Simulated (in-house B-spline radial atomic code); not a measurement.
**Rn¹⁴⁺: excited configurations**

Wanted: excitation energies of Rn¹⁴⁺ as differences of total energies (ΔSCF).

Program: in-house B-spline radial atomic code version 1. Level of theory: non-relativistic Hartree-Fock, average of configuration, point nucleus, basis-set limit. These are calculated values, not measurements, unless marked.

## Step 1: Starting point

| Item | Value |
| --- | --- |
| element | radon (Z = 86) |
| charge | +14 |
| electrons | 72 |
| configuration | [Xe] 4f14 5d4 |
| Hamiltonian | non-relativistic |
| nucleus | point |

The outer shells:

[Xe] 4f14 5d4
```
[Xe] core
4f [↑↓][↑↓][↑↓][↑↓][↑↓][↑↓][↑↓]
5d [↑ ][↑ ][↑ ][↑ ][  ]
```

The boxes draw the filling by Hund's rule, which heavy ions in jj coupling don't follow; these runs average over all states of the configuration.

Input settings:

```ini
Z = 86
electrons = 72.0
configuration = [Xe] 4f14 5d4
hamiltonian = nr
method = hf
spin_polarised = False
```

From the earlier run of the reference: total energy -21806.065000 hartree. Levels, eight at most:

```
orbital  occupation  energy (eV)  <r> (bohr)
     3d          10     -3272.19      0.1528
     4s           2     -1177.56      0.3975
     4p           6     -1056.96      0.3988
     4d          10      -834.46      0.3994
     4f          14      -529.56      0.3944
     5s           2      -422.38      0.8270
     5p           6      -372.69      0.8613
     5d           4      -293.03      0.9437
```

## Step 2: Run with [Kr] 4d10 4f13 5s2 5p5 5d4 6g1 7d1

Input settings:

```ini
Z = 86
electrons = 72.0
configuration = [Kr] 4d10 4f13 5s2 5p5 5d4 6g1 7d1
hamiltonian = nr
method = hf
spin_polarised = False
```

Main fields of the result record, rounded:

```text
{
  "status": "converged",
  "iterations": 10,
  "energy [hartree]": {"total": -21779.882024, "kinetic": 21779.882024, "nuclear": -50960.0353865, "coulomb": 7771.73450495, "exact_exchange": -371.463166522},
  "orbitals [hartree, bohr; first row names the columns]": [
    ["name", "occ", "eps", "<r>"],
    ["1s", 2.0, -3242.1604, 0.017592],
    ["2s", 2.0, -568.74577, 0.073793],
    ["2p", 6.0, -548.5142, 0.062348],
    ["3s", 2.0, -150.12217, 0.18448],
    ["3p", 6.0, -140.38034, 0.17549],
    ["3d", 10.0, -122.43573, 0.15275],
    ["4s", 2.0, -45.141866, 0.3958],
    ["4p", 6.0, -40.696005, 0.39722],
    ["4d", 10.0, -32.508798, 0.39645],
    ["4f", 13.0, -21.375235, 0.38849],
    ["5s", 2.0, -16.657971, 0.81018],
    ["5p", 5.0, -14.866338, 0.83998],
    ["5d", 4.0, -11.826622, 0.91142],
    ["6g", 1.0, -3.5024628, 2.4903],
    ["7d", 1.0, -3.947012, 2.7124]
  ],
  "sum_r [bohr^k]": {"-1": 592.5586, "1": 30.36476, "2": 30.54583},
  "energy_minus_base [hartree]": 26.1829759
}
```

Run time: 0.17 s. Hardware: 1 thread, shared host.

energy_minus_base is the energy less that of the reference run.

## Step 3: Run with [Kr] 4d10 4f14 5s2 5p4 5d4 5f1 6f1

Input settings:

```ini
Z = 86
electrons = 72.0
configuration = [Kr] 4d10 4f14 5s2 5p4 5d4 5f1 6f1
hamiltonian = nr
method = hf
spin_polarised = False
```

Results of the run:

```text
{
  "status": "converged",
  "iterations": 13,
  "energy [hartree]": {"total": -21790.613859, "kinetic": 21790.6138657, "nuclear": -51062.221689, "coulomb": 7854.78685519, "exact_exchange": -373.792890818},
  "orbitals [hartree, bohr; first row names the columns]": [
    ["name", "occ", "eps", "<r>"],
    ["1s", 2.0, -3240.9429, 0.017592],
    ["2s", 2.0, -567.40473, 0.073787],
    ["2p", 6.0, -547.19439, 0.062342],
    ["3s", 2.0, -148.70927, 0.18452],
    ["3p", 6.0, -138.9691, 0.17554],
    ["3d", 10.0, -121.03701, 0.15279],
    ["4s", 2.0, -44.003741, 0.39732],
    ["4p", 6.0, -39.563101, 0.39902],
    ["4d", 10.0, -31.403804, 0.39886],
    ["4f", 14.0, -20.205148, 0.39325],
    ["5s", 2.0, -15.90135, 0.8201],
    ["5p", 4.0, -14.214815, 0.85158],
    ["5d", 4.0, -11.21031, 0.92974],
    ["5f", 1.0, -7.3585653, 1.0244],
    ["6f", 1.0, -4.997114, 2.1828]
  ],
  "sum_r [bohr^k]": {"-1": 593.7468, "1": 28.16247, "2": 21.31827},
  "energy_minus_base [hartree]": 15.4511409
}
```

It took 0.18 s on 1 thread, shared host.

## Step 4: The excitation energies

| net move | configuration | energy above the reference (eV) | largest <r> (bohr) |
| --- | --- | --- | --- |
| 2×5p → 5f, 6f | [Kr] 4d10 4f14 5s2 5p4 5d4 5f1 6f1 | 420.45 | 2.18 |
| 4f, 5p → 6g, 7d | [Kr] 4d10 4f13 5s2 5p5 5d4 6g1 7d1 | 712.48 | 2.71 |

At the bottom stands 2×5p → 5f, 6f (420.45 eV), at the top 4f, 5p → 6g, 7d (712.48 eV). Koopmans' estimate of the ionisation threshold is 293.03 eV; 2 configurations exceed it by over 2 % and could autoionise. Two partly filled shells share a symmetry and can mix in the average, which may lower the energy, for: 2×5p → 5f, 6f; 4f, 5p → 6g, 7d. These are averages over configurations, without correlation, not spectroscopic levels.
